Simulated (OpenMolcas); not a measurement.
**BH3NO2 (SMILES NB([O])O) at USSB-D (no dispersion term)/4-31G (RICD fitting, PCM chloroform)**

We compute energy and forces of BH3NO2. 

The results are computed with OpenMolcas 26.06.

**1. The structure to begin with**

BH3NO2: 7 atoms, total charge 0, spin state doublet. As SMILES, `NB([O])O`. The shape was changed from the relaxed one by the stated rule.

Bond lengths: N1–B2 1.484 Å, B2–O3 1.311 Å, B2–O4 1.350 Å, N1–H5 1.009 Å, N1–H6 1.025 Å, O4–H7 0.938 Å. Angles: N1–B2–O3 104.7°, N1–B2–O4 116.4°, O3–B2–O4 138.7°, B2–N1–H5 116.1°, B2–N1–H6 114.3°, B2–O4–H7 115.0°, H5–N1–H6 109.2°.

**2. Energy and forces at USSB-D (no dispersion term)/4-31G (RICD fitting, PCM chloroform)**

The input, input.xyz:

```xyz
7

N     -0.774392     0.763452     0.083617
B      0.191815    -0.361399     0.039542
O      0.292824    -0.763281     1.283046
O      0.741707    -0.634480    -1.163259
H     -0.381513     1.689900     0.011999
H     -1.422452     0.732919     0.876935
H      1.386012    -1.316182    -1.159006
```

The input, calc.input:

```
&gateway
  coord
  input.xyz
  basis
  4-31G
  group
  NoSym
  ricd
  rf-input
  PCM-Model
  Solvent=chloroform
  End of RF-Input

&seward

&scf
  uhf
  spin
  2
  ksdft
  SSBD
  prorbitals
  1 1

&alaska
```

Started as:

```sh
export MOLCAS_MEM=1860
pymolcas calc.input > calc.log
```

What it wrote:

```text
--- Start Module: gateway ---

                                              &GATEWAY

                       available to each process: 1.9 GB of memory, 1 thread

++    Symmetry information:
      ---------------------

                    Character Table for C1

                             E
                    a        1  x, y, xy, Rz, z, xz, Ry, yz, Rx, I
--

++    Basis set information:
      ----------------------

      Basis set label: N.4-31G.........

      Electronic valence basis set:
      ------------------
      Associated Effective Charge   7.000000 au
      Associated Actual Charge      7.000000 au
      Nuclear Model: Point charge

      Shell  nPrim  nBasis  Cartesian Spherical Contaminant
         s       8       3        X
         p       4       2        X

      Basis set label: B.4-31G.........

      Electronic valence basis set:
      ------------------
      Associated Effective Charge   5.000000 au
      Associated Actual Charge      5.000000 au
      Nuclear Model: Point charge

      Shell  nPrim  nBasis  Cartesian Spherical Contaminant
         s       8       3        X
         p       4       2        X

      Basis set label: O.4-31G.........

      Electronic valence basis set:
      ------------------
      Associated Effective Charge   8.000000 au
      Associated Actual Charge      8.000000 au
      Nuclear Model: Point charge

      Shell  nPrim  nBasis  Cartesian Spherical Contaminant
         s       8       3        X
         p       4       2        X

      Basis set label: H.4-31G.........

      Electronic valence basis set:
      ------------------
      Associated Effective Charge   1.000000 au
      Associated Actual Charge      1.000000 au
      Nuclear Model: Point charge

      Shell  nPrim  nBasis  Cartesian Spherical Contaminant
         s       4       2        X
--

++    Molecular structure info:
      -------------------------

[... 110 lines left out ...]
 ###    WARNING:  Find_Functional: Dispersion corrections are                ###
[... 20 lines left out ...]
      Nuclear repulsion energy =  108.61990083
[... 76 lines left out ...]
++ Convergence information
                               UHF SSBD       iterations: Energy and convergence statistics
[... 16 lines left out ...]
       Convergence after  15 Iterations
[... 3 lines left out ...]
 *                                             SCF/KS-DFT Program, Final results                                             *
 *                                                       Final Results                                                       *
[... 92 lines left out ...]
      Title: Natural orbitals
[... 30 lines left out ...]
      Dipole Moment (debye):
[... 49 lines left out ...]
  20   H7           y         7     1
  21   H7           z         7     1

                     No automatic utilization of translational and rotational invariance of the energy is employed.

 ###############################################################################
 ###    WARNING:  Find_Functional: Dispersion corrections are                ###
 ###    not implemented!                                                     ###
 ###############################################################################
          Functional=GGA_X_SSB_D

 DFT contribution computed for a moving grid.

 RI-ERI gradients!

 **************************************************
 *              Molecular gradients               *
 **************************************************

  Irreducible representation: a
 ------------------------------------------------------------------------------------------
                              X                       Y                       Z
 ------------------------------------------------------------------------------------------
  N1                6.68963889897523E-03   -2.45568050028577E-03   -1.22683500797907E-02
  B2                2.51871680767543E-02   -2.17196873822872E-02    8.06220749621178E-03
  O3               -1.32954907713099E-02    1.97996306663919E-02   -2.79680737062922E-02
  O4                1.11305994175388E-02   -1.50217679910633E-02    1.51876035150842E-02
  H5               -2.87451553430573E-03   -1.08818393572476E-02    5.76449916524718E-03
  H6                1.53500822616648E-03    1.62813354380503E-03    7.49789188614791E-03
  H7               -2.88692990358395E-02    2.86528711196863E-02    3.45019084351661E-03
 ------------------------------------------------------------------------------------------

--- Stop Module: alaska /rc=_RC_ALL_IS_WELL_ ---
--- Module alaska spent 1 second ---

.##################.
.# Happy landing! #.
.##################.

    Timing: Wall=6.97 User=6.08 System=0.79
```

Wall time 7.2 s (1 thread of Arm Neoverse V2, shared host); peak memory 0.25 GiB.

**3. What came out**

At USSB-D (no dispersion term)/4-31G (RICD fitting, PCM chloroform):

| quantity | value |
| --- | --- |
| total energy | -233.27219 Eh |
| dipole moment | 1.63 D |
| HOMO energy (highest over α and β) | -6.40 eV |
| LUMO energy (lowest over α and β) | -4.68 eV |
| ⟨S²⟩ | 0.755 |
| largest force on an atom | 2.099 eV/Å |
